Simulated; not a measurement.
# SiB3: one candidate structure, part 4 of 4

Aim: relax SiB3 from this start, Cu3Au (L1_2) type (Pm-3m, No. 221), and see where it ends.

DFT PBE, scalar-relativistic, plane waves, PAW. Earlier steps stand in the parts before.

## (8) Quick check of gap, pressure and forces (the lower structure)

input.yaml reads:

```yaml
crystal:
  lattice:
    - [3.0364914961, 0.0, 0.0]
    - [-0.0644047734, 3.2192871294, 0.0]
    - [-0.7536118068, -0.0877897481, 7.2228549711]
  atoms:
    - { symbol: Si, position: [0.8415194206, 0.1924336254, 0.9085410339] }
    - { symbol: Si, position: [0.246982899, 0.1384623882, 0.4382117751] }
    - { symbol: B, position: [0.3320812832, 0.6895730805, 0.8655212491] }
    - { symbol: B, position: [0.7409699644, 0.8011675415, 0.2717178096] }
    - { symbol: B, position: [0.7420589178, 0.6535698647, 0.5002100512] }
    - { symbol: B, position: [0.3872315995, 0.530142662, 0.0990445902] }
    - { symbol: B, position: [0.8034390946, 0.6883834395, 0.7361562499] }
    - { symbol: B, position: [0.905716821, 0.3062673981, 0.1805972412] }
basis:
  ecutwfc: 420
kpoints:
  mp_grid: { grid: [6, 6, 4] }
hamiltonian:
  xc: pbe
scf:
  occupations: { method: gaussian, width: 0.1 }
  lower_state_search: "off"
output:
  forces: true
  stress: true
  eigenvalues: true
```

Started as:

```console
dft run input.yaml --threads 1 --pin off --max-ram 2560MiB --backend cpu --events-out ev --progress --plain --runs-dir out
```

The log of the run, shortened:

```text
Warning: RAYON_NUM_THREADS=1 ignored (pool sized by the plan → 1); use --threads N
[...]
Pseudopotentials: kind: paw
Pseudopotential: Si, paw, valence charge 4, recommended cutoff 420 eV (normal), Si.paw
Pseudopotential: B, paw, valence charge 3, recommended cutoff 420 eV (normal), B.paw
Functional definition: PBE
[...]
Crystal: 8 atoms, lattice volume = 70.606 Å³
[...]
--- Stress (GPa, compression-positive) ---
       -0.107392       0.219370       0.034240
        0.219369      -0.288990       1.119784
        0.034240       1.119783       0.366405
  P = ⅓ Tr σ = -0.0100 GPa (-0.100 kbar)
--- Band table (eV; the first three rows and the last of 76) ---
  k-point 0: bands = ["-5.3974", "-3.5885", "-1.7601", "3.8487", "4.1171", "5.6888", "5.9769", "6.6670", "7.7706", "8.4441", "8.5461", "8.6625", "10.9459", "11.4993", "11.9634", "12.8694", "13.3404", "14.3228", "15.4087", "16.1884", "16.8833"]
[...]
```

Wall time 8.6 s (1 thread of Arm Neoverse V2, shared host); peak memory 0.34 GiB.

From the probe: pressure 0.0 GPa, largest force 0.14 eV/Å, gap on this mesh none (metal). By this gap the next run takes a mesh of 12×12×6.

## (9) The relaxation (the lower structure)

Changes to input.yaml since step 8:

```diff
@@ -17,3 +17,3 @@
 kpoints:
-  mp_grid: { grid: [6, 6, 4] }
+  mp_grid: { grid: [12, 12, 6] }
 hamiltonian:
@@ -22,3 +22,2 @@
   occupations: { method: gaussian, width: 0.1 }
-  lower_state_search: "off"
 output:
@@ -27 +26,6 @@
   eigenvalues: true
+relax:
+  adjacent_minimum: "off"
+  f_tol: 0.01
+  max_steps: 80
+  cell: { stress_tol: 0.05 }
```

Started as:

```console
dft run input.yaml --threads 1 --pin off --max-ram 2560MiB --backend cpu --events-out ev --progress --plain --runs-dir out
```

The log of the run:

```text
Warning: RAYON_NUM_THREADS=1 ignored (pool sized by the plan → 1); use --threads N
[... 9 set-up lines as earlier in the session ...]
Crystal: 8 atoms, lattice volume = 70.606 Å³
Basis set: ecut = 420 eV, 1381 PW (Γ), exchange–correlation on 48×48×100 points (8 copies of the dense FFT grid, shifted against one another)
Bands: 21, of which v1, the nominal top of the filled ones, is band 13 counted from 1 (12 counted from 0)
[... 1 set-up line as earlier in the session ...]
Space group: P1 (ITA 1), of the structure as read, at distance tolerance 4.1e-5 Å
k-points: 436 of 864 (time reversal used)
[... 8 set-up lines as earlier in the session ...]
SCF iter   1: F=—  HF=-2204.095019 eV  |F-HF|=—  |Δ(HF+E_count)|=         —  Δρ=6.25e-3  dr2=1.03e-1  ethr=1.77e-3  ⟨swp⟩=5.9  Hψ=52925  notcnv=0  defer=252
preconditioner: auto → Kerker (q_TF=auto, 2.310 Å⁻¹)  [metal: Δε(μ)=0.018 eV  Ē_g=10.512 eV  σ=0.100 eV  W_gap=0.10  n_scr=14 (ndim 8)  ℏωp=22.5 eV  f_vac=0.000  D(μ)=0.90/eV (n_scr^D=2)]
SCF iter   2: F=—  HF=-2204.085629 eV  |F-HF|=—  |Δ(HF+E_count)|=   9.39e-3  Δρ=3.50e-3  dr2=3.41e-2  ethr=3.95e-4  ⟨swp⟩=1.0  Hψ=12644  notcnv=0  defer=262
SCF iter   3: F=—  HF=-2204.080411 eV  |F-HF|=—  |Δ(HF+E_count)|=   5.22e-3  Δρ=5.56e-4  dr2=7.01e-4  ethr=1.31e-4  ⟨swp⟩=1.7  Hψ=10126  notcnv=0  defer=262
SCF iter   4: F=—  HF=-2204.080311 eV  |F-HF|=—  |Δ(HF+E_count)|=   9.94e-5  Δρ=1.78e-4  dr2=2.26e-5  ethr=2.70e-6  ⟨swp⟩=2.4  Hψ=12660  notcnv=0  defer=262
SCF iter   5: F=—  HF=-2204.080279 eV  |F-HF|=—  |Δ(HF+E_count)|=   3.24e-5  Δρ=4.31e-5  dr2=2.67e-6  ethr=8.69e-8  ⟨swp⟩=2.2  Hψ=14244  notcnv=0  defer=263
SCF iter   6: F=—  HF=-2204.080279 eV  |F-HF|=—  |Δ(HF+E_count)|=   4.54e-8  Δρ=1.12e-5  dr2=1.62e-7  ethr=1.03e-8  ⟨swp⟩=2.2  Hψ=13728  notcnv=0  defer=263
SCF iter   7: F=-2204.080279 eV  HF=-2204.080279 eV  |F-HF|=6.40e-9  |Δ(HF+E_count)|=   1.15e-8  Δρ=3.20e-6  dr2=1.83e-8  ethr=3.85e-10  ⟨swp⟩=9.5  Hψ=42444  notcnv=0
SCF 1 converged in 7 iterations: F = -2204.080279 eV  dr2 = 1.83e-8
relax step   1: F+E_penalty+E_count = -2204.08027879 eV  Δ(F+E_penalty+E_count) = +0.000e0 eV  max|allowed force component| = 6.353e-2 eV/Å  Δτ_max = 0.0000 Å  P = -0.050 GPa  Ω = 70.606 Å³  (7 SCF iters, dr2 threshold 1.00e-7 eV, accepted)
Crystal: 8 atoms, lattice volume = 70.613 Å³
[... 2 set-up lines as earlier in the session ...]
iter 1 solved again at ethr=4.66e-7 eV; its pass at ethr=3.10e-3 eV (dr2=1.21e-4 eV) is discarded
SCF iter   1: F=—  HF=-2204.081055 eV  |F-HF|=—  |Δ(HF+E_count)|=         —  Δρ=4.27e-4  dr2=1.24e-4  ethr=4.66e-7  ⟨swp⟩=2.5  Hψ=50370  notcnv=0
preconditioner: auto → Kerker (q_TF=auto, 2.310 Å⁻¹)  [metal: Δε(μ)=0.005 eV  Ē_g=10.512 eV  σ=0.100 eV  W_gap=0.03  n_scr=14 (ndim 8)  ℏωp=22.5 eV  f_vac=0.000  D(μ)=0.94/eV (n_scr^D=2)]
SCF iter   2: F=—  HF=-2204.080998 eV  |F-HF|=—  |Δ(HF+E_count)|=   5.67e-5  Δρ=2.39e-4  dr2=3.82e-5  ethr=4.66e-7  ⟨swp⟩=1.0  Hψ=9156  notcnv=0
SCF iter   3: F=-2204.080987 eV  HF=-2204.080987 eV  |F-HF|=1.26e-7  |Δ(HF+E_count)|=   1.10e-5  Δρ=2.12e-5  dr2=3.64e-7  ethr=3.08e-9  ⟨swp⟩=4.5  Hψ=48589  notcnv=0
SCF 2 converged in 3 iterations: F = -2204.080987 eV  dr2 = 3.64e-7
relax step   2: F+E_penalty+E_count = -2204.08098714 eV  Δ(F+E_penalty+E_count) = -7.084e-4 eV  max|allowed force component| = 4.598e-2 eV/Å  Δτ_max = 0.0028 Å  P = -0.028 GPa  Ω = 70.613 Å³  energy of the carried Pulay correction = -1.062e-5 eV  (3 SCF iters, dr2 threshold 8.00e-7 eV, accepted)
Crystal: 8 atoms, lattice volume = 70.609 Å³
Basis set: ecut = 420 eV, 1377 PW (Γ), exchange–correlation on 48×48×100 points (8 copies of the dense FFT grid, shifted against one another)
iter 1 solved again at ethr=1.05e-6 eV; its pass at ethr=3.10e-3 eV (dr2=2.74e-4 eV) is discarded
SCF iter   1: F=—  HF=-2204.081529 eV  |F-HF|=—  |Δ(HF+E_count)|=         —  Δρ=6.17e-4  dr2=2.81e-4  ethr=1.05e-6  ⟨swp⟩=3.0  Hψ=50747  notcnv=0
preconditioner: auto → Kerker (q_TF=auto, 2.310 Å⁻¹)  [metal: Δε(μ)=0.022 eV  Ē_g=10.514 eV  σ=0.100 eV  W_gap=0.13  n_scr=14 (ndim 8)  ℏωp=22.5 eV  f_vac=0.000  D(μ)=0.96/eV (n_scr^D=2)]
SCF iter   2: F=—  HF=-2204.081468 eV  |F-HF|=—  |Δ(HF+E_count)|=   6.11e-5  Δρ=3.41e-4  dr2=8.46e-5  ethr=1.05e-6  ⟨swp⟩=1.0  Hψ=9156  notcnv=0
SCF iter   3: F=—  HF=-2204.081404 eV  |F-HF|=—  |Δ(HF+E_count)|=   6.38e-5  Δρ=3.16e-5  dr2=8.72e-7  ethr=3.25e-7  ⟨swp⟩=2.3  Hψ=14614  notcnv=0
SCF iter   4: F=-2204.081404 eV  HF=-2204.081404 eV  |F-HF|=9.55e-9  |Δ(HF+E_count)|=   1.01e-7  Δρ=9.86e-6  dr2=6.87e-8  ethr=5.08e-10  ⟨swp⟩=6.6  Hψ=44015  notcnv=0
SCF 3 converged in 4 iterations: F = -2204.081404 eV  dr2 = 6.87e-8
relax step   3: F+E_penalty+E_count = -2204.08140428 eV  Δ(F+E_penalty+E_count) = -4.171e-4 eV  max|allowed force component| = 1.568e-2 eV/Å  Δτ_max = 0.0041 Å  P = +0.019 GPa  Ω = 70.609 Å³  energy of the carried Pulay correction = -4.013e-6 eV  (4 SCF iters, dr2 threshold 1.32e-7 eV, accepted)
Crystal: 8 atoms, lattice volume = 70.623 Å³
Basis set: ecut = 420 eV, 1383 PW (Γ), exchange–correlation on 48×48×100 points (8 copies of the dense FFT grid, shifted against one another)
iter 1 solved again at ethr=4.87e-6 eV; its pass at ethr=3.10e-3 eV (dr2=1.27e-3 eV) is discarded
SCF iter   1: F=—  HF=-2204.081675 eV  |F-HF|=—  |Δ(HF+E_count)|=         —  Δρ=1.31e-3  dr2=1.28e-3  ethr=4.87e-6  ⟨swp⟩=2.7  Hψ=53639  notcnv=0
preconditioner: auto → Kerker (q_TF=auto, 2.310 Å⁻¹)  [metal: Δε(μ)=0.006 eV  Ē_g=10.515 eV  σ=0.100 eV  W_gap=0.03  n_scr=14 (ndim 8)  ℏωp=22.5 eV  f_vac=0.000  D(μ)=0.95/eV (n_scr^D=2)]
SCF iter   2: F=—  HF=-2204.081418 eV  |F-HF|=—  |Δ(HF+E_count)|=   2.57e-4  Δρ=7.14e-4  dr2=3.60e-4  ethr=4.87e-6  ⟨swp⟩=1.0  Hψ=9156  notcnv=0
SCF iter   3: F=—  HF=-2204.081309 eV  |F-HF|=—  |Δ(HF+E_count)|=   1.09e-4  Δρ=8.73e-5  dr2=6.58e-6  ethr=1.38e-6  ⟨swp⟩=2.1  Hψ=14364  notcnv=0
SCF iter   4: F=—  HF=-2204.081274 eV  |F-HF|=—  |Δ(HF+E_count)|=   3.52e-5  Δρ=2.34e-5  dr2=2.51e-7  ethr=2.53e-8  ⟨swp⟩=2.5  Hψ=14771  notcnv=0
SCF iter   5: F=-2204.081274 eV  HF=-2204.081274 eV  |F-HF|=4.46e-10  |Δ(HF+E_count)|=   8.14e-8  Δρ=2.25e-6  dr2=4.90e-9  ethr=6.78e-11  ⟨swp⟩=6.2  Hψ=40603  notcnv=0
SCF 4 converged in 5 iterations: F = -2204.081274 eV  dr2 = 4.90e-9
relax step   4: F+E_penalty+E_count = -2204.08127416 eV  Δ(F+E_penalty+E_count) = +1.301e-4 eV  max|allowed force component| = 2.315e-2 eV/Å  Δτ_max = 0.0133 Å  P = +0.001 GPa  Ω = 70.623 Å³  energy of the carried Pulay correction = -2.475e-5 eV  (5 SCF iters, dr2 threshold 1.76e-8 eV, rejected (line search))
iter 1 solved again at ethr=2.30e-6 eV; its pass at ethr=3.10e-3 eV (dr2=5.98e-4 eV) is discarded
SCF iter   1: F=—  HF=-2204.081741 eV  |F-HF|=—  |Δ(HF+E_count)|=         —  Δρ=9.06e-4  dr2=5.98e-4  ethr=2.30e-6  ⟨swp⟩=2.8  Hψ=51860  notcnv=0
preconditioner: auto → Kerker (q_TF=auto, 2.310 Å⁻¹)  [metal: Δε(μ)=0.003 eV  Ē_g=10.514 eV  σ=0.100 eV  W_gap=0.02  n_scr=14 (ndim 8)  ℏωp=22.5 eV  f_vac=0.000  D(μ)=0.96/eV (n_scr^D=2)]
SCF iter   2: F=—  HF=-2204.081614 eV  |F-HF|=—  |Δ(HF+E_count)|=   1.27e-4  Δρ=5.02e-4  dr2=1.82e-4  ethr=2.30e-6  ⟨swp⟩=1.0  Hψ=9156  notcnv=0
SCF iter   3: F=—  HF=-2204.081554 eV  |F-HF|=—  |Δ(HF+E_count)|=   5.97e-5  Δρ=4.83e-5  dr2=1.95e-6  ethr=6.99e-7  ⟨swp⟩=2.3  Hψ=14454  notcnv=0
SCF iter   4: F=—  HF=-2204.081520 eV  |F-HF|=—  |Δ(HF+E_count)|=   3.43e-5  Δρ=1.65e-5  dr2=1.27e-7  ethr=7.49e-9  ⟨swp⟩=2.4  Hψ=14887  notcnv=0
SCF iter   5: F=—  HF=-2204.081520 eV  |F-HF|=—  |Δ(HF+E_count)|=   4.11e-8  Δρ=1.70e-6  dr2=2.75e-9  ethr=4.89e-10  ⟨swp⟩=2.0  Hψ=14133  notcnv=0
SCF iter   6: F=—  HF=-2204.081520 eV  |F-HF|=—  |Δ(HF+E_count)|=  7.69e-10  Δρ=5.29e-7  dr2=2.39e-10  ethr=1.06e-11  ⟨swp⟩=2.1  Hψ=14713  notcnv=0
SCF iter   7: F=-2204.081520 eV  HF=-2204.081520 eV  |F-HF|=2.27e-12  |Δ(HF+E_count)|=  7.59e-11  Δρ=1.10e-7  dr2=1.50e-11  ethr=1.00e-12  ⟨swp⟩=4.8  Hψ=35619  notcnv=0
SCF 5 converged in 7 iterations: F = -2204.081520 eV  dr2 = 1.50e-11
relax step   5: F+E_penalty+E_count = -2204.08152009 eV  Δ(F+E_penalty+E_count) = -1.158e-4 eV  max|allowed force component| = 4.384e-3 eV/Å  Δτ_max = 0.0066 Å  P = +0.016 GPa  Ω = 70.623 Å³  energy of the carried Pulay correction = -2.496e-5 eV  (7 SCF iters, accepted)
Crystal: 8 atoms, lattice volume = 70.631 Å³
iter 1 solved again at ethr=1.53e-7 eV; its pass at ethr=3.10e-3 eV (dr2=3.97e-5 eV) is discarded
SCF iter   1: F=—  HF=-2204.081573 eV  |F-HF|=—  |Δ(HF+E_count)|=         —  Δρ=2.30e-4  dr2=3.99e-5  ethr=1.53e-7  ⟨swp⟩=2.7  Hψ=50570  notcnv=0
preconditioner: auto → Kerker (q_TF=auto, 2.310 Å⁻¹)  [metal: Δε(μ)=0.004 eV  Ē_g=10.514 eV  σ=0.100 eV  W_gap=0.02  n_scr=14 (ndim 8)  ℏωp=22.5 eV  f_vac=0.000  D(μ)=0.96/eV (n_scr^D=2)]
SCF iter   2: F=—  HF=-2204.081534 eV  |F-HF|=—  |Δ(HF+E_count)|=   3.95e-5  Δρ=1.21e-4  dr2=9.33e-6  ethr=1.53e-7  ⟨swp⟩=1.0  Hψ=9165  notcnv=0
SCF iter   3: F=—  HF=-2204.081530 eV  |F-HF|=—  |Δ(HF+E_count)|=   3.73e-6  Δρ=2.10e-5  dr2=3.10e-7  ethr=3.59e-8  ⟨swp⟩=1.8  Hψ=12747  notcnv=0
SCF iter   4: F=—  HF=-2204.081530 eV  |F-HF|=—  |Δ(HF+E_count)|=   5.01e-7  Δρ=3.55e-6  dr2=6.41e-9  ethr=2.56e-11  ⟨swp⟩=4.2  Hψ=46880  notcnv=0
SCF iter   5: F=-2204.081530 eV  HF=-2204.081530 eV  |F-HF|=5.32e-11  |Δ(HF+E_count)|=   1.26e-9  Δρ=4.59e-7  dr2=1.81e-10  ethr=2.47e-11  ⟨swp⟩=2.0  Hψ=29898  notcnv=0
SCF 6 converged in 5 iterations: F = -2204.081530 eV  dr2 = 1.81e-10
relax step   6: F+E_penalty+E_count = -2204.08152959 eV  Δ(F+E_penalty+E_count) = -9.499e-6 eV  max|allowed force component| = 2.338e-3 eV/Å  Δτ_max = 0.0033 Å  P = +0.006 GPa  Ω = 70.631 Å³  energy of the carried Pulay correction = -3.604e-5 eV  (5 SCF iters, dr2 threshold 6.66e-9 eV, accepted)
[... 1 set-up line as earlier in the session ...]
iter 1 solved again at ethr=4.59e-7 eV; its pass at ethr=3.10e-3 eV (dr2=1.19e-4 eV) is discarded
SCF iter   1: F=—  HF=-2204.081597 eV  |F-HF|=—  |Δ(HF+E_count)|=         —  Δρ=1.07e-5  dr2=8.71e-9  ethr=4.59e-7  ⟨swp⟩=3.1  Hψ=75529  notcnv=0
eigensolver tolerance schedule: the retry pair's looser diagonalisation over-reported the residual by 13710.69 of it (diagonalisation noise at an unbounded share of the residual, at the tolerance the schedule requests for it); recorded, not acted on — ethr = c·dr2/N_el stays at c = 1.0e-1
preconditioner: auto → Kerker (q_TF=auto, 2.310 Å⁻¹)  [metal: Δε(μ)=0.005 eV  Ē_g=10.514 eV  σ=0.100 eV  W_gap=0.03  n_scr=14 (ndim 8)  ℏωp=22.5 eV  f_vac=0.000  D(μ)=0.96/eV (n_scr^D=2)]
SCF iter   2: F=—  HF=-2204.081563 eV  |F-HF|=—  |Δ(HF+E_count)|=   3.39e-5  Δρ=5.71e-6  dr2=2.38e-9  ethr=3.35e-11  ⟨swp⟩=3.1  Hψ=19040  notcnv=0
SCF iter   3: F=—  HF=-2204.081563 eV  |F-HF|=—  |Δ(HF+E_count)|=   1.75e-8  Δρ=8.57e-7  dr2=8.67e-11  ethr=9.14e-12  ⟨swp⟩=2.3  Hψ=14604  notcnv=0
SCF iter   4: F=-2204.081563 eV  HF=-2204.081563 eV  |F-HF|=3.64e-12  |Δ(HF+E_count)|=  3.17e-10  Δρ=2.03e-7  dr2=1.41e-11  ethr=1.00e-12  ⟨swp⟩=5.6  Hψ=34967  notcnv=0
SCF 7 converged in 4 iterations: F = -2204.081563 eV  dr2 = 1.41e-11
relax step   7: F+E_penalty+E_count = -2204.08156301 eV  Δ(F+E_penalty+E_count) = -3.342e-5 eV  max|allowed force component| = 2.287e-3 eV/Å  Δτ_max = 0.0000 Å  P = +0.006 GPa  Ω = 70.631 Å³  stress off target by 1.76e-2 GPa  SCF on the basis re-selected at this cell (its energy is not comparable with the rows above)  (4 SCF iters)
basis re-selected at this cell: Δ(F+E_penalty+E_count) = -3.342e-5 eV, ΔP = +0.000 GPa vs the last step (what re-selecting the basis moved, of the pressure what is left beyond the Pulay correction that the steps carried, after the strain that the cell walked since its last selection, with what the two solves' SCF thresholds leave and, on support functions, any second-order correction that the steps lacked; it is no measure of the basis error at this ecutwfc). This SCF's stress stands 1.76e-2 GPa from its target on what of the cell is left free (relax.cell.stress_tol is 5.00e-2 GPa) and its largest allowed force component is 2.29e-3 eV/Å (relax.f_tol is 1.00e-2 eV/Å): within both
SCF converged after 4 iterations
Free energy (F): -2204.081563 eV
Harris-Foulkes:  -2204.081563 eV  (|F-HF|=3.64e-12)
Internal energy: -2204.076774 eV  (E = F + TS)
E sigma→0 (E₀):  -2204.079169 eV
Entropy (-TS):   -0.004789 eV (-0.599 meV/atom)
Fermi energy:    10.231577 eV
--- Per-component energies (eV) ---
  E_band       = 100.994020
  E_kinetic    = 378.897562
  E_local      = -152.687596  (includes V_loc(G=0)·N_el)
  E_nonlocal   = 119.248264
  E_hartree    = 50.952899
  E_xc         = -305.689858
  E_vxc        = -325.887673  (∫ρ·V_xc dr)
  E_paw        = -1496.574895  (= ΣΔE_a)
  E_vpaw       = -20.482328  (= ΣTr[D̂ρ^β])
  E_aug_tail   = -0.000005  (compensation charges beyond the density's cutoff)
  E_ewald      = -798.223144
  E_smearing   = -0.004789  (= −TS)
  E_closure    = -0.000000  (closes the sum)
  Σ components = -2204.081563   (vs F -2204.081563, Δ=0.00e0)
--- Forces (eV/Å), atoms counted from 1 ---
  atom   1  Si     0.00053817     0.00011965     0.00163911
  atom   2  Si     0.00010791    -0.00048494    -0.00098660
  atom   3  B      0.00094739     0.00085716     0.00000667
  atom   4  B      0.00034063    -0.00121037     0.00228682
  atom   5  B      0.00061338     0.00009488    -0.00154031
  atom   6  B     -0.00217651    -0.00038144    -0.00072422
  atom   7  B     -0.00144404     0.00065421    -0.00165318
  atom   8  B      0.00107341     0.00035018     0.00097071
  max |Σ_I F_I| component: 1.01e-6 eV/Å
--- Stress (GPa, compression-positive) ---
        0.006475      -0.003877       0.003283
       -0.003878       0.002180      -0.008427
        0.003284      -0.008427       0.010080
  P = ⅓ Tr σ = 0.0062 GPa (0.062 kbar)
--- Band table (eV; the first three rows and the last of 436) ---
  k-point 0: bands = ["-5.4021", "-3.5984", "-1.7479", "3.8613", "4.1354", "5.6594", "5.9458", "6.6461", "7.7491", "8.4244", "8.5532", "8.6151", "10.9486", "11.4968", "11.9282", "12.9005", "13.3503", "14.2993", "15.3859", "16.1734", "16.8780"]
  k-point 1: bands = ["-5.3587", "-3.7914", "-1.4297", "2.8063", "4.9846", "5.7204", "6.1121", "6.6378", "7.6270", "8.3183", "8.5559", "8.8404", "10.9951", "11.3533", "12.0371", "12.8449", "13.3078", "14.2837", "15.0231", "16.0078", "16.8901"]
  k-point 2: bands = ["-5.2513", "-4.1206", "-0.7336", "1.6870", "5.3773", "5.7999", "6.3709", "7.0244", "7.4497", "8.1612", "8.6119", "9.0595", "10.7343", "11.5500", "12.1675", "12.6120", "13.3331", "13.8390", "14.9269", "15.7353", "16.3835"]
  k-point 435: bands = ["-0.2121", "0.6277", "0.9586", "1.1859", "2.4074", "2.5566", "2.8350", "3.8022", "4.4016", "5.0929", "5.9847", "6.8452", "6.9469", "7.7406", "8.8316", "11.0602", "13.0996", "16.0719", "16.9040", "17.7746", "18.4434"]
--- Relaxed structure (6 steps of the walk, 5 accepted, 1 SCFs on fresh bases) ---
  F+E_penalty+E_count = -2204.08156301 eV   max|allowed force component| = 2.287e-3 eV/Å   (the final SCF, on the basis selected at the relaxed cell)
  cell:  # Å, volume = 70.6313 Å³
    - [3.0372365318210823, -0.004027726858857298, 0.00612694606430627]
    - [-0.06869077028520933, 3.224018940169203, -0.0003472305997451182]
    - [-0.7391061945480746, -0.08740431873695517, 7.211804840747456]
  atoms:
    - { symbol: Si, position: [0.8388323696772287, 0.19356623902251344, 0.9078187674262694] }
    - { symbol: Si, position: [0.24921217982068866, 0.13557993796891896, 0.4371442775887733] }
    - { symbol: B, position: [0.33134325058613306, 0.6916683884333837, 0.8660898891385839] }
    - { symbol: B, position: [0.7417200714841642, 0.8021341225737736, 0.2722461521358156] }
    - { symbol: B, position: [0.7445987733732818, 0.651392837898796, 0.5003340142084116] }
    - { symbol: B, position: [0.3871435576335648, 0.5293883935863825, 0.09921918279934619] }
    - { symbol: B, position: [0.8030928719414357, 0.6893183989118375, 0.7363510295225578] }
    - { symbol: B, position: [0.9040569255835027, 0.3069516815043939, 0.18079668738024213] }
```

Run time: 6.5 min. Hardware: 1 thread of Arm Neoverse V2, shared host; peak memory 0.81 GiB.

The steps of the relaxation:

```
step  E - E(step 1) (eV/cell)  largest force component (eV/Å)  pressure (GPa)  volume (Å³)
   1                   0.0000                          0.0635           -0.05        70.61
   2                  -0.0007                          0.0460           -0.03        70.61
   3                  -0.0011                          0.0157            0.02        70.61
   4                  -0.0010                          0.0231            0.00        70.62
   5                  -0.0012                          0.0044            0.02        70.62
   6                  -0.0013                          0.0023            0.01        70.63
   7                  -0.0013                          0.0023            0.01        70.63
```

Step 1 is the start. Step 7 repeats the geometry before it on a plane-wave basis chosen anew for that cell, so its energy need not be comparable with the rows above. Step 4 was tried and not accepted.

|  | before | after | change |
| --- | --- | --- | --- |
| a (Å) | 3.036 | 3.037 | 0.0 % |
| b (Å) | 3.220 | 3.225 | +0.1 % |
| c (Å) | 7.263 | 7.250 | -0.2 % |
| β (°) | 95.96 | 95.73 | -0.2 % |
| γ (°) | 91.15 | 91.30 | +0.2 % |
| volume (Å³/atom) | 8.83 | 8.83 | 0.0 % |
| shortest distance (Å) | 1.707 | 1.705 | -0.1 % |
| space group (0.01 Å) | P1 | P1 | same |

## (10) Results

What follows sums up all 4 parts.

Formation energies count from the elements, computed with the same settings in runs not shown here.

| candidate | start | space group at the end | atoms | volume (Å³/atom) | energy above the lowest (meV/atom) | gap on the mesh (eV) | formation energy (eV/atom) |
| --- | --- | --- | --- | --- | --- | --- | --- |
| A' | from a rattle test | P1 | 8 | 8.83 | 0.0 | 0.00 | +0.378 |
| A | Cu3Au (L1_2) type (Pm-3m, No. 221) | Pm-3m | 4 | 7.62 | 993.1 | 0.00 | +1.371 |

A' (P1) is lowest, 993 meV/atom under A. Other structures, not tried here, may lie lower. The lowest formation energy here, +0.38 eV/atom, is positive, so the elements lie lower than the structures tried; another structure of the compound can lie lower.
